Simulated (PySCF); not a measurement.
**C₅H₁₀Se: a tour of settings**

Aim: see how C₅H₁₀Se (`C[C@@H]1CC[Se]C1`) answers to the choice of functional, basis, grid and SCF options, and what happens with inputs that are wrong on purpose.

The runs use PySCF 2.14.0, with density-fitted response routines of our own; the level of theory stands in each step. All values are computed, except where a source is named. Atoms are numbered from 0 throughout.

## 1. The molecule as given

16 atoms, charge 0, multiplicity 1; geometry from: GFN2-xTB.

Bonds of the start (Å): C0–C1 1.52, C1–C2 1.53, C2–C3 1.52, C3–Se4 1.98, Se4–C5 1.98, C5–C1 1.52, C0–H6 1.09, C0–H7 1.09, C0–H8 1.09, C1–H9 1.10, C2–H10 1.09, C2–H11 1.09, C3–H12 1.09, C3–H13 1.09, C5–H14 1.09, C5–H15 1.09.

## 2. Shielding tensors: PBE0/pcSseg-1

Job settings and geometry (Å):

```
{"job": {"kind": "nmr", "xc": "PBE0", "basis": "pcSseg-1"}, "charge": 0, "multiplicity": 1}
C     -1.607480    -1.000547     0.133628
C     -0.335226    -0.314584    -0.350431
C      0.777028    -0.330999     0.698600
C      1.953353     0.447286     0.138912
Se     1.176240     2.023707    -0.773348
C     -0.592679     1.148883    -0.685769
H     -1.974532    -0.525840     1.041373
H     -2.385240    -0.942249    -0.624523
H     -1.414944    -2.049291     0.348260
H      0.028719    -0.825676    -1.248955
H      0.413054     0.145481     1.611775
H      1.078466    -1.351807     0.939904
H      2.646878     0.789747     0.905275
H      2.498633    -0.129304    -0.609986
H     -1.102707     1.284523    -1.638688
H     -1.167160     1.639614     0.102561
```

Level: GIAO PBE0/pcSseg-1 NMR shielding, non-relativistic, gas phase.

On the command line:

```console
OMP_NUM_THREADS=1 python probes_run.py task.json out
```

One launch serves the whole session: the jobs run in the order shown.

What it wrote:

```text
coarse grid: 57952 points
cycle   1  E = -2597.2672065963  dE = -4.557e-01  |g| = 7.154e-01  |ddm| = 3.631e+00
cycle   2  E = -2597.2665114221  dE =  6.952e-04  |g| = 5.034e-01  |ddm| = 6.074e-01
cycle   3  E = -2597.2987436865  dE = -3.223e-02  |g| = 1.584e-01  |ddm| = 4.747e-01
cycle   4  E = -2597.3047829769  dE = -6.039e-03  |g| = 3.669e-02  |ddm| = 2.112e-01
cycle   5  E = -2597.3051437565  dE = -3.608e-04  |g| = 8.932e-03  |ddm| = 4.248e-02
cycle   6  E = -2597.3051626951  dE = -1.894e-05  |g| = 1.067e-03  |ddm| = 8.144e-03
cycle   7  E = -2597.3051629498  dE = -2.547e-07  |g| = 4.299e-04  |ddm| = 1.648e-03
final grid: 122840 points
cycle   8  E = -2597.3052022920  dE = -6.151e-08  |g| = 5.389e-04  |ddm| = 2.384e-03
cycle   9  E = -2597.3052022409  dE =  5.110e-08  |g| = 7.015e-04  |ddm| = 1.021e-03
cycle  10  E = -2597.3052023635  dE = -1.225e-07  |g| = 5.662e-05  |ddm| = 5.954e-04
cycle  11  E = -2597.3052023642  dE = -7.803e-10  |g| = 9.351e-06  |ddm| = 6.001e-05
converged SCF energy = -2597.3052023642

GIAO shielding tensors (ppm)
atom      isotropic    diamagn.    paramagn.     s11        s22        s33       span
  0 C      165.826     245.199     -79.373    149.309    159.316    188.855     39.546
  1 C      142.256     246.885    -104.629    116.720    148.063    161.987     45.267
  2 C      142.874     247.687    -104.813    113.642    151.430    163.551     49.910
  3 C      151.906     245.881     -93.975    112.928    166.193    176.598     63.670
  4 Se    1565.533    2997.418   -1431.885   1079.134   1390.204   2227.260   1148.126
  5 C      145.629     246.411    -100.782    105.193    153.307    178.388     73.195
  6 H       30.978      29.755       1.223     27.029     29.054     36.852      9.822
  7 H       30.370      28.908       1.462     25.392     27.996     37.722     12.330
  8 H       30.272      29.234       1.038     25.229     27.749     37.837     12.608
  9 H       29.824      31.994      -2.170     25.724     28.482     35.267      9.543
 10 H       30.406      31.214      -0.808     25.974     29.099     36.145     10.171
 11 H       29.720      30.793      -1.073     24.307     28.080     36.773     12.465
 12 H       28.900      28.659       0.241     22.810     26.436     37.454     14.644
 13 H       28.636      29.371      -0.735     22.271     26.474     37.163     14.893
 14 H       28.956      29.815      -0.860     22.905     27.621     36.341     13.436
 15 H       29.159      30.316      -1.156     22.670     28.417     36.391     13.720
```

It took 24 s on 1 thread of Intel Xeon Platinum 8488C, shared host; peak memory 0.82 GiB.

The references, computed at this level on geometries of the same kind, shield at (ppm): 1H TMS 31.72, 13C TMS 186.9, 77Se Me2Se 1758. Their shielding less the atom's gives the shift. The references are single molecules in the gas phase. Atoms listed in one row are averaged.

```csv
atoms,environment,σ (ppm),δ (ppm)
C1,sp3 CH in a ring,142.3,44.7
C2,sp3 CH2 in a ring,142.9,44.1
C5,sp3 CH2 bonded to Se,145.6,41.3
C3,sp3 CH2 bonded to Se,151.9,35.0
C0,methyl carbon,165.8,21.1
H13,hydrogen on an sp3 CH2 bonded to Se,28.64,3.08
H12,hydrogen on an sp3 CH2 bonded to Se,28.90,2.82
H14,hydrogen on an sp3 CH2 bonded to Se,28.96,2.76
H15,hydrogen on an sp3 CH2 bonded to Se,29.16,2.56
H11,hydrogen on an sp3 CH2 in a ring,29.72,2.00
H9,hydrogen on an sp3 CH in a ring,29.82,1.89
H10,hydrogen on an sp3 CH2 in a ring,30.41,1.31
"H6, H7, H8",hydrogen on a methyl carbon,30.54,1.18
Se4,"selenium bonded to 2 C, in a 5-membered ring",1566,193
```

The run also stored atomic charges by several schemes (e):

```csv
atoms,Mulliken,IAO,Hirshfeld,ESP fit
C0,-0.18,-0.42,-0.12,-0.54
C1,-0.38,-0.09,-0.02,0.26
C2,-0.17,-0.26,-0.07,-0.36
C3,-0.24,-0.36,-0.09,-0.22
Se4,-0.14,0.07,0.00,-0.17
C5,-0.19,-0.36,-0.09,-0.37
```

Mayer bond orders: C0–C1 1.04, C1–C2 0.99, C2–C3 1.03, C3–Se4 1.00, Se4–C5 1.01, C5–C1 0.99.

Ring of atoms C1, C2, C3, Se4, C5: NICS(0) -8.8, NICS(1) -4.7, NICS(1)zz -2.9 ppm (means of both faces).

## 3. Ultraviolet spectrum: PBE0/def2-SVPD

Same as in step 2 but for these lines:

```diff
@@ -1,2 +1,2 @@
-{"job": {"kind": "nmr", "xc": "PBE0", "basis": "pcSseg-1"}, "charge": 0, "multiplicity": 1}
+{"job": {"kind": "uv", "xc": "PBE0", "basis": "def2-SVPD", "nstates": 6, "ntriplets": 2}, "charge": 0, "multiplicity": 1}
 C     -1.607480    -1.000547     0.133628
```

Method: TDDFT PBE0/def2-SVPD, vertical, gas phase, core orbitals frozen in the response.

What it wrote:

```text
coarse grid: 57952 points
cycle   1  E = -2597.1405766917  dE = -3.910e-01  |g| = 3.208e-01  |ddm| = 5.828e+00
cycle   2  E = -2597.1400735362  dE =  5.032e-04  |g| = 3.331e-01  |ddm| = 1.102e+00
cycle   3  E = -2597.1682996026  dE = -2.823e-02  |g| = 5.818e-02  |ddm| = 5.841e-01
cycle   4  E = -2597.1691945019  dE = -8.949e-04  |g| = 2.246e-02  |ddm| = 1.600e-01
cycle   5  E = -2597.1693257854  dE = -1.313e-04  |g| = 6.252e-03  |ddm| = 4.135e-02
cycle   6  E = -2597.1693327396  dE = -6.954e-06  |g| = 1.054e-03  |ddm| = 1.081e-02
final grid: 122840 points
cycle   7  E = -2597.1693713765  dE = -7.668e-08  |g| = 1.228e-03  |ddm| = 1.451e-02
cycle   8  E = -2597.1693711815  dE =  1.951e-07  |g| = 1.518e-03  |ddm| = 4.852e-03
cycle   9  E = -2597.1693717573  dE = -5.758e-07  |g| = 8.719e-05  |ddm| = 2.594e-03
cycle  10  E = -2597.1693717593  dE = -2.043e-09  |g| = 1.860e-05  |ddm| = 1.922e-04
cycle  11  E = -2597.1693717594  dE = -8.095e-11  |g| = 6.165e-06  |ddm| = 4.465e-05
converged SCF energy = -2597.1693717594

Static polarisability (au): isotropic 85.973, principal 72.183 85.964 99.771

Singlet excitations
state   eV       nm        f      main configurations
  1   4.3635    284.1   0.00004   H->L 0.96
  2   5.4430    227.8   0.00272   H->L+1 0.93
  3   5.5483    223.5   0.04834   H->L+2 0.95
  4   5.9010    210.1   0.02427   H->L+3 0.99
  5   6.2706    197.7   0.00035   H->L+4 0.58, H->L+5 0.33
  6   6.5580    189.1   0.01375   H->L+5 0.62, H->L+4 0.34

Triplet excitations (Tamm-Dancoff, eV): 3.8960 4.9432
```

Run time: 32 s. Hardware: 1 thread of Intel Xeon Platinum 8488C, shared host; peak memory 0.94 GiB.

Frontier orbitals and where they lie:

```csv
orbital,eV,atoms
HOMO−3,-9.40,"C2 19 %, C1 18 %, C3 11 %"
HOMO−2,-9.26,"Se4 22 %, C5 17 %, C3 14 %"
HOMO−1,-8.29,"Se4 55 %, C5 11 %, C3 10 %"
HOMO,-5.88,"Se4 73 %, C5 10 %, C3 9 %"
LUMO,0.02,"Se4 62 %, C5 10 %, C3 8 %"
LUMO+1,0.56,"Se4 26 %, C0 10 %, C3 8 %"
LUMO+2,0.90,"Se4 67 %, C3 8 %, C5 7 %"
```

With each of the 6 states as a Gaussian band of 0.4 eV half-width at 1/e, the curve within the window shown has maxima at 220 nm (ε 2,600) L/(mol cm). Beyond the last state computed it falls off for lack of states. The curve at chosen wavelengths:

```
 nm  ε (L/mol/cm)
181           322
187           575
193           700
199           895
205          1379
211          2027
217          2507
222          2572
228          2202
234          1548
240           907
246           451
252           195
258            75
264            26
270             9
276             4
282             2
288             2
293             2
299             1
305             1
311             1
317             0
323             0
329             0
```

Ground-state properties from the same run:

```csv
property,computed
dipole moment (D),2.18
polarisability (Å³),12.74
HOMO–LUMO gap (eV),5.91
−ε(HOMO) (eV),5.88
```

## 4. Nuclear shieldings: WP04/def2-SVPD

Same as in step 3 but for these lines:

```diff
@@ -1,2 +1,2 @@
-{"job": {"kind": "uv", "xc": "PBE0", "basis": "def2-SVPD", "nstates": 6, "ntriplets": 2}, "charge": 0, "multiplicity": 1}
+{"job": {"kind": "nmr", "xc": "WP04", "basis": "def2-SVPD", "pop": true, "scf": {"guess": "sap"}, "grid": 4}, "charge": 0, "multiplicity": 1}
 C     -1.607480    -1.000547     0.133628
```

With the program's defaults for keys left out, this is: GIAO WP04/def2-SVPD NMR shielding, non-relativistic, gas phase.

What it wrote:

```text
final grid: 330312 points
cycle   1  E = -2541.2925190278  dE =  6.512e+01  |g| = 9.276e+00  |ddm| = 2.082e+02
cycle   2  E = -2190.1017789527  dE =  3.512e+02  |g| = 2.182e+01  |ddm| = 5.311e+02
cycle   3  E = -2581.1900181922  dE = -3.911e+02  |g| = 9.556e+00  |ddm| = 4.967e+02
cycle   4  E = -2606.0441348738  dE = -2.485e+01  |g| = 3.801e+00  |ddm| = 3.496e+01
cycle   5  E = -2605.8529988829  dE =  1.911e-01  |g| = 3.987e+00  |ddm| = 2.297e+01
cycle   6  E = -2614.4911349240  dE = -8.638e+00  |g| = 1.483e+00  |ddm| = 1.428e+01
cycle   7  E = -2614.9474196111  dE = -4.563e-01  |g| = 7.481e-01  |ddm| = 3.314e+00
cycle   8  E = -2615.0664042398  dE = -1.190e-01  |g| = 2.076e-01  |ddm| = 1.292e+00
cycle   9  E = -2615.0783268886  dE = -1.192e-02  |g| = 1.157e-01  |ddm| = 4.404e-01
cycle  10  E = -2615.0810704990  dE = -2.744e-03  |g| = 7.192e-02  |ddm| = 2.695e-01
cycle  11  E = -2615.0825583899  dE = -1.488e-03  |g| = 1.664e-02  |ddm| = 1.405e-01
cycle  12  E = -2615.0826422105  dE = -8.382e-05  |g| = 3.569e-03  |ddm| = 3.737e-02
cycle  13  E = -2615.0826447717  dE = -2.561e-06  |g| = 1.205e-03  |ddm| = 8.057e-03
cycle  14  E = -2615.0826451495  dE = -3.778e-07  |g| = 2.950e-04  |ddm| = 2.678e-03
cycle  15  E = -2615.0826451696  dE = -2.015e-08  |g| = 8.249e-05  |ddm| = 6.198e-04
cycle  16  E = -2615.0826451713  dE = -1.635e-09  |g| = 2.177e-05  |ddm| = 1.711e-04
cycle  17  E = -2615.0826451714  dE = -1.273e-10  |g| = 4.510e-06  |ddm| = 4.550e-05
converged SCF energy = -2615.0826451714

GIAO shielding tensors (ppm)
atom      isotropic    diamagn.    paramagn.     s11        s22        s33       span
  0 C      166.576     251.898     -85.322    152.860    161.218    185.650     32.790
  1 C      140.109     253.992    -113.882    115.878    145.988    158.461     42.583
  2 C      143.973     242.167     -98.193    116.278    153.728    161.913     45.635
  3 C      149.559     250.565    -101.006    112.086    163.624    172.969     60.883
  4 Se    1544.712    3004.418   -1459.706   1114.072   1335.406   2184.658   1070.586
  5 C      144.390     252.578    -108.189    104.747    154.372    174.050     69.302
  6 H       31.335      30.467       0.867     27.820     29.637     36.547      8.727
  7 H       30.861      27.510       3.351     26.494     28.679     37.409     10.916
  8 H       30.793      28.743       2.049     26.310     28.499     37.569     11.259
  9 H       30.059      41.035     -10.977     26.298     28.956     34.923      8.626
 10 H       30.634      33.089      -2.455     26.463     29.495     35.945      9.482
 11 H       30.098      37.033      -6.935     25.137     28.643     36.514     11.377
 12 H       29.442      28.407       1.035     24.175     27.138     37.015     12.841
 13 H       29.184      28.871       0.312     23.520     27.243     36.787     13.267
 14 H       29.476      31.881      -2.406     24.080     28.286     36.061     11.982
 15 H       29.549      32.212      -2.664     23.610     29.004     36.032     12.422
```

Run time: 1.7 min. Hardware: 1 thread of Intel Xeon Platinum 8488C, shared host; peak memory 0.98 GiB.

Key values: δ C1 44.7, C2 40.9, C5 40.5, C3 35.3, H13 2.98, H12 2.72 ppm.

(Continued in part 2 of 2.)
